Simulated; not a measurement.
# SnP3: one candidate of a structure search

The task: take a trial cell of SnP3 to zero force and stress.

Method: DFT PBE, scalar-relativistic, plane waves, PAW.

### Step 1. Starting point

It takes space group I4/mmm (No. 139, tetragonal). Conventional cell: a = 5.125 Å, b = 5.125 Å, c = 8.171 Å, α = 90.00°, β = 90.00°, γ = 90.00°. Around Sn (site symmetry 4/mmm) lie 2 P at 2.08 Å. P (site symmetry 4mm) has 1 P at 2.01 Å and 1 Sn at 2.08 Å as nearest neighbours. P (site symmetry 4/mmm) is surrounded by 2 P at 2.01 Å.

Coordinates:

```cif
data_structure
_symmetry_space_group_name_H-M 'P 1'
_symmetry_Int_Tables_number 1
_cell_length_a 5.4610
_cell_length_b 5.4610
_cell_length_c 5.4610
_cell_angle_alpha 124.035
_cell_angle_beta 124.035
_cell_angle_gamma 83.143
_cell_volume 107.29
loop_
_atom_site_label
_atom_site_type_symbol
_atom_site_fract_x
_atom_site_fract_y
_atom_site_fract_z
_atom_site_occupancy
Sn1 Sn 0.00000 0.00000 0.00000 1
P1 P 0.74583 0.74583 0.00000 1
P2 P 0.25417 0.25417 0.00000 1
P3 P 0.50000 0.50000 0.00000 1
```

A structure generator made this guess: random cell by space group and Wyckoff sites (I4/mmm, No. 139). Its size is a rough estimate.

### Step 2. The guess as it stands, on a coarse mesh

input.yaml reads:

```yaml
crystal:
  lattice:
    - [-2.56231968, 2.56231968, 4.08552338]
    - [2.56231968, -2.56231968, 4.08552338]
    - [2.56231968, 2.56231968, -4.08552338]
  atoms:
    - { symbol: Sn, position: [0.0, 0.0, 0.0] }
    - { symbol: P, position: [0.74582531, 0.74582531, 0.0] }
    - { symbol: P, position: [0.25417469, 0.25417469, 0.0] }
    - { symbol: P, position: [0.5, 0.5, 0.0] }
basis:
  ecutwfc: 420
kpoints:
  mp_grid: { grid: [6, 6, 6] }
hamiltonian:
  xc: pbe
scf:
  occupations: { method: gaussian, width: 0.1 }
  lower_state_search: "off"
output:
  forces: true
  stress: true
  eigenvalues: true
```

Run with:

```sh
$ dft run input.yaml --threads 1 --pin off --max-ram 2560MiB --backend cpu --events-out ev --progress --plain --runs-dir out
```

Output, cut to the lines that bear on the results:

```text
[...]
SCF converged after 6 iterations
Free energy (F): -8284.473816 eV
[...]
E sigma→0 (E₀):  -8284.467444 eV
Entropy (-TS):   -0.012745 eV (-3.186 meV/atom)
Fermi energy:    5.035759 eV
[...]
--- Forces (eV/Å), atoms counted from 1 ---
  atom   1  Sn     0.00000000     0.00000000     0.00000000
  atom   2  P      0.00000000    -0.00000000    -4.98060037
  atom   3  P     -0.00000000    -0.00000000     4.98060037
  atom   4  P     -0.00000000     0.00000000    -0.00000000
[...]
--- Stress (GPa, compression-positive) ---
        0.483934      -0.000000       0.000000
       -0.000000       0.483934       0.000000
        0.000000       0.000000      54.243883
  P = ⅓ Tr σ = 18.4039 GPa (184.039 kbar)
--- Band table (eV; the first three rows and the last of 30) ---
  k-point 0: bands = ["-17.4780", "-16.8212", "-16.8212", "-16.5627", "-16.5607", "-8.3955", "-5.7733", "-4.4166", "-1.1029", "1.9153", "2.7737", "2.7737", "3.0626", "3.0626", "4.1040", "4.1040", "8.7155", "10.2498", "10.2541"]
[...]
```

It took 8.8 s on 1 thread of Intel Xeon at 2.50GHz (Skylake/Cascade Lake), shared host; peak memory 0.41 GiB.

Read-out: pressure 18.4 GPa, largest force 4.98 eV/Å, gap on this mesh none (metal). A cheap, loose relaxation comes first.

### Step 3. Rough relaxation on the coarse mesh

input.yaml, as its differences from that of step 2:

```diff
@@ -23 +23,6 @@
   eigenvalues: true
+relax:
+  adjacent_minimum: "off"
+  f_tol: 0.04
+  max_steps: 70
+  cell: { stress_tol: 0.4 }
```

Run with:

```sh
$ dft run input.yaml --threads 1 --pin off --max-ram 2560MiB --backend cpu --events-out ev --progress --plain --runs-dir out
```

Output:

```text
Warning: RAYON_NUM_THREADS=1 ignored (pool sized by the plan → 1); use --threads N
Engine: dft, x86_64-unknown-linux-gnu
Pseudopotentials: kind: paw
Pseudopotential: Sn, paw, valence charge 14, recommended cutoff 420 eV (normal), Sn.paw
Pseudopotential: P, paw, valence charge 5, recommended cutoff 420 eV (normal), P.paw
Functional definition: PBE
  parameter kappa = 0.804
  parameter beta = 0.06672455060314922
  exchange = pbe_x(kappa = kappa, mu = beta*pi^2/3)
  correlation = pbe_c(beta = beta)
Crystal: 4 atoms, lattice volume = 107.294 Å³
Basis set: ecut = 420 eV, 2077 PW (Γ), exchange–correlation on 80×80×80 points (8 copies of the dense FFT grid, shifted against one another)
Bands: 19, of which v1, the nominal top of the filled ones, is band 15 counted from 1 (14 counted from 0)
Symmetry: 16 space group operations
Space group: I4/mmm (ITA 139), of the structure as read, at distance tolerance 4.8e-5 Å
k-points: 30 of 216
Non-local potential: Sn, projectors of the file, l = 0: 2, l = 1: 2, l = 2: 2, l = 3: 2
Non-local potential: P, projectors of the file, l = 0: 2, l = 1: 2, l = 2: 2
PAW form: soft (Blöchl's): semilocal exchange-correlation on the pseudo side does not see the compensation charge
PAW one-centre angular grid: Sn, 590 points (default); XC on 64 Gauss nodes
PAW one-centre angular grid: P, 110 points (default); XC on 64 Gauss nodes
Initial density: superposition of atomic densities (neutral atoms: chi_scale 0, normalization atom), corrected by the library's trained network
Initial wavefunctions: pseudopotential atomic-orbital guess
Functional: x = pbe(κ = 0.804, μ = 0.2195149727645171), c = pbe(β = 0.06672455060314922)
SCF iter   1: F=—  HF=-8284.478207 eV  |F-HF|=—  |Δ(HF+E_count)|=         —  Δρ=4.56e-3  dr2=5.03e-2  ethr=1.77e-3  ⟨swp⟩=8.5  Hψ=3830  notcnv=0
preconditioner: auto → LDOS  [metal: Δε(μ)=0.036 eV  Ē_g=8.047 eV  σ=0.100 eV  W_gap=0.20  n_scr=14 (ndim 8)  ℏωp=15.6 eV  f_vac=0.031  D(μ)=2.44/eV (n_scr^D=14)  β→1.0]
SCF iter   2: F=—  HF=-8284.474759 eV  |F-HF|=—  |Δ(HF+E_count)|=   3.45e-3  Δρ=1.56e-3  dr2=3.18e-3  ethr=1.74e-4  ⟨swp⟩=2.8  Hψ=1338  notcnv=0  defer=2
SCF iter   3: F=—  HF=-8284.474268 eV  |F-HF|=—  |Δ(HF+E_count)|=   4.91e-4  Δρ=9.03e-4  dr2=1.14e-3  ethr=1.09e-5  ⟨swp⟩=2.7  Hψ=1054  notcnv=0  defer=2
SCF iter   4: F=—  HF=-8284.473822 eV  |F-HF|=—  |Δ(HF+E_count)|=   4.47e-4  Δρ=1.41e-4  dr2=2.43e-5  ethr=3.94e-6  ⟨swp⟩=2.4  Hψ=1029  notcnv=0  defer=2
SCF iter   5: F=—  HF=-8284.473816 eV  |F-HF|=—  |Δ(HF+E_count)|=   5.71e-6  Δρ=1.93e-5  dr2=5.46e-7  ethr=8.37e-8  ⟨swp⟩=2.9  Hψ=1176  notcnv=0  defer=2
SCF iter   6: F=-8284.473816 eV  HF=-8284.473816 eV  |F-HF|=1.63e-8  |Δ(HF+E_count)|=   9.79e-8  Δρ=3.55e-6  dr2=9.17e-9  ethr=3.45e-10  ⟨swp⟩=11.4  Hψ=3709  notcnv=0
SCF 1 converged in 6 iterations: F = -8284.473816 eV  dr2 = 9.17e-9
relax step   1: F+E_penalty+E_count = -8284.47381599 eV  Δ(F+E_penalty+E_count) = +0.000e0 eV  max|allowed force component| = 4.981e0 eV/Å  Δτ_max = 0.0000 Å  P = +18.404 GPa  Ω = 107.294 Å³  (6 SCF iters, dr2 threshold 1.00e-7 eV, accepted)
Crystal: 4 atoms, lattice volume = 112.703 Å³
Basis set: ecut = 420 eV, 2207 PW (Γ), exchange–correlation on 80×80×80 points (8 copies of the dense FFT grid, shifted against one another)
Initial density: handed on by an earlier stage of this run
Initial wavefunctions: those handed on with the density
iter 1 solved again at ethr=5.63e-4 eV; its pass at ethr=3.10e-3 eV (dr2=1.63e-1 eV) is discarded
SCF iter   1: F=—  HF=-8286.372856 eV  |F-HF|=—  |Δ(HF+E_count)|=         —  Δρ=1.04e-2  dr2=1.63e-1  ethr=5.63e-4  ⟨swp⟩=1.2  Hψ=4441  notcnv=0
preconditioner: auto → LDOS  [metal: Δε(μ)=0.011 eV  Ē_g=7.548 eV  σ=0.100 eV  W_gap=0.06  n_scr=14 (ndim 8)  ℏωp=15.2 eV  f_vac=0.021  D(μ)=2.85/eV (n_scr^D=14)  β→1.0]
SCF iter   2: F=—  HF=-8286.338339 eV  |F-HF|=—  |Δ(HF+E_count)|=   3.45e-2  Δρ=4.19e-3  dr2=2.58e-2  ethr=5.61e-4  ⟨swp⟩=3.0  Hψ=1233  notcnv=0
SCF iter   3: F=—  HF=-8286.332463 eV  |F-HF|=—  |Δ(HF+E_count)|=   5.88e-3  Δρ=1.16e-3  dr2=2.80e-3  ethr=8.91e-5  ⟨swp⟩=2.8  Hψ=1167  notcnv=0
SCF iter   4: F=—  HF=-8286.331848 eV  |F-HF|=—  |Δ(HF+E_count)|=   6.14e-4  Δρ=2.80e-4  dr2=1.79e-4  ethr=9.65e-6  ⟨swp⟩=3.1  Hψ=1134  notcnv=0
SCF iter   5: F=—  HF=-8286.331865 eV  |F-HF|=—  |Δ(HF+E_count)|=   1.64e-5  Δρ=5.26e-5  dr2=4.52e-6  ethr=6.17e-7  ⟨swp⟩=2.0  Hψ=792  notcnv=0
SCF iter   6: F=-8286.331867 eV  HF=-8286.331867 eV  |F-HF|=9.50e-8  |Δ(HF+E_count)|=   2.05e-6  Δρ=1.02e-5  dr2=1.52e-7  ethr=1.38e-9  ⟨swp⟩=10.6  Hψ=3677  notcnv=0
SCF 2 converged in 6 iterations: F = -8286.331867 eV  dr2 = 1.52e-7
relax step   2: F+E_penalty+E_count = -8286.33186698 eV  Δ(F+E_penalty+E_count) = -1.858e0 eV  max|allowed force component| = 2.136e0 eV/Å  Δτ_max = 0.0875 Å  P = +8.192 GPa  Ω = 112.703 Å³  energy of the carried Pulay correction = -1.539e-3 eV  (6 SCF iters, dr2 threshold 4.00e-7 eV, accepted)
Crystal: 4 atoms, lattice volume = 107.773 Å³
Basis set: ecut = 420 eV, 2075 PW (Γ), exchange–correlation on 80×80×80 points (8 copies of the dense FFT grid, shifted against one another)
iter 1 solved again at ethr=6.75e-4 eV; its pass at ethr=3.10e-3 eV (dr2=1.96e-1 eV) is discarded
SCF iter   1: F=—  HF=-8287.341602 eV  |F-HF|=—  |Δ(HF+E_count)|=         —  Δρ=7.84e-3  dr2=1.97e-1  ethr=6.75e-4  ⟨swp⟩=1.3  Hψ=4517  notcnv=0
preconditioner: auto → Kerker (q_TF=auto, 2.192 Å⁻¹)  [metal: Δε(μ)=0.037 eV  Ē_g=7.356 eV  σ=0.100 eV  W_gap=0.21  n_scr=14 (ndim 8)  ℏωp=15.6 eV  f_vac=0.000  D(μ)=3.93/eV (n_scr^D=34)]
SCF iter   2: F=—  HF=-8287.305521 eV  |F-HF|=—  |Δ(HF+E_count)|=   3.61e-2  Δρ=3.51e-3  dr2=3.36e-2  ethr=6.75e-4  ⟨swp⟩=2.0  Hψ=730  notcnv=0
SCF iter   3: F=—  HF=-8287.298638 eV  |F-HF|=—  |Δ(HF+E_count)|=   6.88e-3  Δρ=1.20e-3  dr2=2.56e-3  ethr=1.16e-4  ⟨swp⟩=2.2  Hψ=759  notcnv=0
SCF iter   4: F=—  HF=-8287.298474 eV  |F-HF|=—  |Δ(HF+E_count)|=   1.64e-4  Δρ=2.97e-4  dr2=1.63e-4  ethr=8.83e-6  ⟨swp⟩=2.2  Hψ=821  notcnv=0
SCF iter   5: F=—  HF=-8287.298520 eV  |F-HF|=—  |Δ(HF+E_count)|=   4.56e-5  Δρ=8.65e-5  dr2=1.31e-5  ethr=5.61e-7  ⟨swp⟩=2.3  Hψ=903  notcnv=0
SCF iter   6: F=—  HF=-8287.298529 eV  |F-HF|=—  |Δ(HF+E_count)|=   8.93e-6  Δρ=3.01e-5  dr2=1.63e-6  ethr=4.51e-8  ⟨swp⟩=2.9  Hψ=1113  notcnv=0
SCF iter   7: F=-8287.298531 eV  HF=-8287.298531 eV  |F-HF|=2.05e-7  |Δ(HF+E_count)|=   1.95e-6  Δρ=1.28e-5  dr2=2.30e-7  ethr=1.38e-9  ⟨swp⟩=9.7  Hψ=3338  notcnv=0
SCF 3 converged in 7 iterations: F = -8287.298531 eV  dr2 = 2.30e-7
relax step   3: F+E_penalty+E_count = -8287.29853077 eV  Δ(F+E_penalty+E_count) = -9.667e-1 eV  max|allowed force component| = 3.506e-1 eV/Å  Δτ_max = 0.0776 Å  P = +3.126 GPa  Ω = 107.773 Å³  energy of the carried Pulay correction = -1.395e-4 eV  (7 SCF iters, dr2 threshold 4.00e-7 eV, accepted)
[... from here on, the SCF cycles and remarks between the steps are left out ...]
relax step   4: F+E_penalty+E_count = -8288.04456727 eV  Δ(F+E_penalty+E_count) = -7.460e-1 eV  max|allowed force component| = 5.187e-1 eV/Å  Δτ_max = 0.0345 Å  P = -0.252 GPa  Ω = 100.815 Å³  energy of the carried Pulay correction = +1.949e-3 eV  (6 SCF iters, dr2 threshold 4.00e-7 eV, accepted)
relax step   5: F+E_penalty+E_count = -8288.84275018 eV  Δ(F+E_penalty+E_count) = -7.982e-1 eV  max|allowed force component| = 7.990e-1 eV/Å  Δτ_max = 0.0091 Å  P = -3.140 GPa  Ω = 93.524 Å³  energy of the carried Pulay correction = +4.294e-3 eV  (6 SCF iters, dr2 threshold 4.00e-7 eV, accepted)
relax step   6: F+E_penalty+E_count = -8289.58353425 eV  Δ(F+E_penalty+E_count) = -7.408e-1 eV  max|allowed force component| = 1.064e0 eV/Å  Δτ_max = 0.0177 Å  P = -3.763 GPa  Ω = 85.897 Å³  energy of the carried Pulay correction = +6.937e-3 eV  (6 SCF iters, dr2 threshold 4.00e-7 eV, accepted)
relax step   7: F+E_penalty+E_count = -8290.23363136 eV  Δ(F+E_penalty+E_count) = -6.501e-1 eV  max|allowed force component| = 5.179e-1 eV/Å  Δτ_max = 0.0762 Å  P = -2.959 GPa  Ω = 78.261 Å³  energy of the carried Pulay correction = +9.802e-3 eV  (6 SCF iters, dr2 threshold 4.00e-7 eV, accepted)
relax step   8: F+E_penalty+E_count = -8289.84814930 eV  Δ(F+E_penalty+E_count) = +3.855e-1 eV  max|allowed force component| = 2.603e0 eV/Å  Δτ_max = 0.1940 Å  P = +8.038 GPa  Ω = 70.292 Å³  energy of the carried Pulay correction = +1.305e-2 eV  (6 SCF iters, dr2 threshold 4.00e-7 eV, rejected (line search))
relax step   9: F+E_penalty+E_count = -8290.34339535 eV  Δ(F+E_penalty+E_count) = -1.098e-1 eV  max|allowed force component| = 3.110e-1 eV/Å  Δτ_max = 0.0343 Å  P = +1.404 GPa  Ω = 73.332 Å³  energy of the carried Pulay correction = +1.178e-2 eV  (7 SCF iters, accepted)
relax step  10: F+E_penalty+E_count = -8290.35844961 eV  Δ(F+E_penalty+E_count) = -1.505e-2 eV  max|allowed force component| = 3.209e-1 eV/Å  Δτ_max = 0.0116 Å  P = +1.869 GPa  Ω = 72.523 Å³  energy of the carried Pulay correction = +1.211e-2 eV  (5 SCF iters, dr2 threshold 4.00e-7 eV, accepted)
relax step  11: F+E_penalty+E_count = -8290.37183718 eV  Δ(F+E_penalty+E_count) = -1.339e-2 eV  max|allowed force component| = 1.810e-1 eV/Å  Δτ_max = 0.0365 Å  P = -0.907 GPa  Ω = 74.661 Å³  energy of the carried Pulay correction = +1.124e-2 eV  (6 SCF iters, dr2 threshold 4.00e-7 eV, accepted)
relax step  12: F+E_penalty+E_count = -8290.37786832 eV  Δ(F+E_penalty+E_count) = -6.031e-3 eV  max|allowed force component| = 2.743e-4 eV/Å  Δτ_max = 0.0151 Å  P = +0.042 GPa  Ω = 73.965 Å³  energy of the carried Pulay correction = +1.152e-2 eV  (5 SCF iters, dr2 threshold 4.00e-7 eV, accepted)
relax step  13: F+E_penalty+E_count = -8290.43632214 eV  Δ(F+E_penalty+E_count) = -5.845e-2 eV  max|allowed force component| = 6.647e-3 eV/Å  Δτ_max = 0.0000 Å  P = +0.814 GPa  Ω = 73.965 Å³  stress off target by 2.48e0 GPa  SCF on the basis re-selected at this cell (its energy is not comparable with the rows above)  (6 SCF iters)
relax step  14: F+E_penalty+E_count = -8290.44188762 eV  Δ(F+E_penalty+E_count) = -5.565e-3 eV  max|allowed force component| = 9.469e-3 eV/Å  Δτ_max = 0.0031 Å  P = +0.227 GPa  Ω = 74.387 Å³  energy of the carried Pulay correction = -1.066e-4 eV  (5 SCF iters, dr2 threshold 4.00e-7 eV, accepted)
relax step  15: F+E_penalty+E_count = -8290.44205880 eV  Δ(F+E_penalty+E_count) = -1.712e-4 eV  max|allowed force component| = 7.081e-4 eV/Å  Δτ_max = 0.0003 Å  P = -0.002 GPa  Ω = 74.575 Å³  energy of the carried Pulay correction = -1.549e-4 eV  (4 SCF iters, dr2 threshold 4.00e-7 eV, accepted)
iter 1 solved again at ethr=3.98e-7 eV; its pass at ethr=3.10e-3 eV (dr2=1.15e-4 eV) is discarded
SCF iter   1: F=—  HF=-8290.442217 eV  |F-HF|=—  |Δ(HF+E_count)|=         —  Δρ=1.37e-5  dr2=3.97e-8  ethr=3.98e-7  ⟨swp⟩=4.3  Hψ=5049  notcnv=0
eigensolver tolerance schedule: the retry pair's looser diagonalisation over-reported the residual by 2906.77 of it (diagonalisation noise at 0.60 of the residual, at the tolerance the schedule requests for it); recorded, not acted on — ethr = c·dr2/N_el stays at c = 1.0e-1
preconditioner: auto → Kerker (q_TF=auto, 2.331 Å⁻¹)  [metal: Δε(μ)=0.080 eV  Ē_g=13.882 eV  σ=0.100 eV  W_gap=0.37  n_scr=10 (ndim 8)  ℏωp=23.2 eV  f_vac=0.000  D(μ)=1.84/eV (n_scr^D=10)]
SCF iter   2: F=—  HF=-8290.442217 eV  |F-HF|=—  |Δ(HF+E_count)|=   2.64e-7  Δρ=7.61e-6  dr2=1.71e-8  ethr=1.37e-10  ⟨swp⟩=3.8  Hψ=1368  notcnv=0
SCF iter   3: F=—  HF=-8290.442218 eV  |F-HF|=—  |Δ(HF+E_count)|=   3.96e-8  Δρ=2.14e-6  dr2=3.77e-9  ethr=5.90e-11  ⟨swp⟩=2.7  Hψ=984  notcnv=0
SCF iter   4: F=-8290.442218 eV  HF=-8290.442218 eV  |F-HF|=1.04e-10  |Δ(HF+E_count)|=   2.00e-9  Δρ=7.55e-7  dr2=4.65e-10  ethr=8.83e-12  ⟨swp⟩=7.2  Hψ=2758  notcnv=0
SCF 16 converged in 4 iterations: F = -8290.442218 eV  dr2 = 4.65e-10
relax step  16: F+E_penalty+E_count = -8290.44221752 eV  Δ(F+E_penalty+E_count) = -1.587e-4 eV  max|allowed force component| = 6.496e-4 eV/Å  Δτ_max = 0.0000 Å  P = +0.000 GPa  Ω = 74.575 Å³  stress off target by 2.02e-2 GPa  SCF on the basis re-selected at this cell (its energy is not comparable with the rows above)  (4 SCF iters)
basis re-selected at this cell: Δ(F+E_penalty+E_count) = -1.587e-4 eV, ΔP = +0.002 GPa vs the last step (what re-selecting the basis moved, of the pressure what is left beyond the Pulay correction that the steps carried, after the strain that the cell walked since its last selection, with what the two solves' SCF thresholds leave and, on support functions, any second-order correction that the steps lacked; it is no measure of the basis error at this ecutwfc). This SCF's stress stands 2.02e-2 GPa from its target on what of the cell is left free (relax.cell.stress_tol is 4.00e-1 GPa) and its largest allowed force component is 6.50e-4 eV/Å (relax.f_tol is 4.00e-2 eV/Å): within both
SCF converged after 4 iterations
Free energy (F): -8290.442218 eV
Harris-Foulkes:  -8290.442218 eV  (|F-HF|=1.04e-10)
Internal energy: -8290.433028 eV  (E = F + TS)
E sigma→0 (E₀):  -8290.437623 eV
Entropy (-TS):   -0.009189 eV (-2.297 meV/atom)
Fermi energy:    9.970868 eV
--- Per-component energies (eV) ---
  E_band       = -35.998964
  E_kinetic    = 394.642044
  E_local      = -1154.765487  (includes V_loc(G=0)·N_el)
  E_nonlocal   = 68.982218
  E_hartree    = 656.190896
  E_xc         = -565.764286
  E_vxc        = -277.117890  (∫ρ·V_xc dr)
  E_paw        = -5845.672133  (= ΣΔE_a)
  E_vpaw       = -380.122238  (= ΣTr[D̂ρ^β])
  E_aug_tail   = 0.000010  (compensation charges beyond the density's cutoff)
  E_ewald      = -1844.046292
  E_smearing   = -0.009189  (= −TS)
  E_closure    = -0.000000  (closes the sum)
  Σ components = -8290.442218   (vs F -8290.442218, Δ=0.00e0)
--- Forces (eV/Å), atoms counted from 1 ---
  atom   1  Sn     0.00000000     0.00000000     0.00000000
  atom   2  P      0.00000000    -0.00000000    -0.00064962
  atom   3  P      0.00000000     0.00000000     0.00064962
  atom   4  P      0.00000000    -0.00000000     0.00000000
  max |Σ_I F_I| component: 2.78e-17 eV/Å
--- Stress (GPa, compression-positive) ---
        0.010789      -0.000000       0.000000
       -0.000000       0.010789      -0.000000
        0.000000       0.000000      -0.020246
  P = ⅓ Tr σ = 0.0004 GPa (0.004 kbar)
--- Band table (eV; the first three rows and the last of 30) ---
  k-point 0: bands = ["-11.5704", "-11.5557", "-11.5389", "-11.4828", "-11.4828", "-4.2982", "-0.6795", "2.6838", "3.7331", "5.8527", "6.6829", "6.6829", "7.1516", "7.1516", "13.1317", "13.2565", "13.4653", "13.6022", "14.3101"]
  k-point 1: bands = ["-11.5586", "-11.5529", "-11.5339", "-11.4873", "-11.4868", "-3.7811", "-0.2388", "1.8093", "3.6748", "3.8033", "5.7950", "6.1697", "8.9912", "9.7577", "10.5143", "12.8417", "13.0930", "14.0057", "14.4935"]
  k-point 2: bands = ["-11.6011", "-11.5284", "-11.4950", "-11.4949", "-11.4886", "-2.3311", "0.4218", "0.7336", "2.8368", "4.6225", "4.8161", "4.8784", "5.8309", "8.8481", "11.0837", "11.5360", "13.0802", "14.5691", "15.5122"]
  k-point 29: bands = ["-11.5683", "-11.5558", "-11.5389", "-11.4824", "-11.4824", "-3.2612", "-2.9105", "2.9920", "5.8815", "5.8815", "7.1804", "7.2039", "8.4716", "8.4716", "8.9924", "9.6005", "12.2118", "14.1874", "14.1874"]
--- Relaxed structure (14 steps of the walk, 13 accepted, 2 SCFs on fresh bases) ---
  F+E_penalty+E_count = -8290.44221752 eV   max|allowed force component| = 6.496e-4 eV/Å   (the final SCF, on the basis selected at the relaxed cell)
  cell:  # Å, volume = 74.5752 Å³
    - [-1.8775401482509961, 1.8775401482509961, 5.2887882928445755]
    - [1.8775401482509961, -1.8775401482509961, 5.2887882928445755]
    - [1.8775401482509961, 1.8775401482509961, -5.2887882928445755]
  atoms:
    - { symbol: Sn, position: [-1.061506271429543e-19, -1.0615062714295422e-19, -9.402176119170972e-36] }
    - { symbol: P, position: [0.7425756984314296, 0.7425756984314296, -1.3029805921814028e-34] }
    - { symbol: P, position: [0.2574243015685702, 0.2574243015685702, 3.416200663175134e-36] }
    - { symbol: P, position: [0.49999999999999994, 0.49999999999999994, -7.470096401667112e-35] }
```

Wall time 2.3 min (1 thread of Intel Xeon at 2.50GHz (Skylake/Cascade Lake), shared host); peak memory 0.43 GiB.

The steps of the relaxation:

```
step  energy from step 1 (eV/cell)  largest force component (eV/Å)  pressure (GPa)  volume (Å³)
   1                        0.0000                          4.9806           18.40       107.29
   2                       -1.8581                          2.1362            8.19       112.70
   3                       -2.8247                          0.3506            3.13       107.77
   4                       -3.5708                          0.5187           -0.25       100.81
   5                       -4.3689                          0.7990           -3.14        93.52
   6                       -5.1097                          1.0644           -3.76        85.90
   7                       -5.7598                          0.5179           -2.96        78.26
   8                       -5.3743                          2.6033            8.04        70.29
   9                       -5.8696                          0.3110            1.40        73.33
  10                       -5.8846                          0.3209            1.87        72.52
  11                       -5.8980                          0.1810           -0.91        74.66
  12                       -5.9041                          0.0003            0.04        73.96
  13                       -5.9625                          0.0066            0.81        73.96
  14                       -5.9681                          0.0095            0.23        74.39
  15                       -5.9682                          0.0007            0.00        74.58
  16                       -5.9684                          0.0006            0.00        74.58
```

Step 1 is the start. Steps 13, 16 each repeat the geometry before them on a plane-wave basis chosen anew, so the energy can jump there without any move. Step 8 was tried and not accepted.

Lengths and angles in the start's conventional setting:

|  | before | after | change |
| --- | --- | --- | --- |
| a (Å) | 5.125 | 3.755 | -26.7 % |
| b (Å) | 5.125 | 3.755 | -26.7 % |
| c (Å) | 8.171 | 10.578 | +29.5 % |
| volume (Å³/atom) | 26.82 | 18.64 | -30.5 % |
| shortest distance (Å) | 2.009 | 2.566 | +27.7 % |
| space group (0.01 Å) | I4/mmm | I4/mmm | same |

The run keeps the 16 symmetry operations of the start, so it could not have lowered the symmetry.

[end of part 1 of 2]
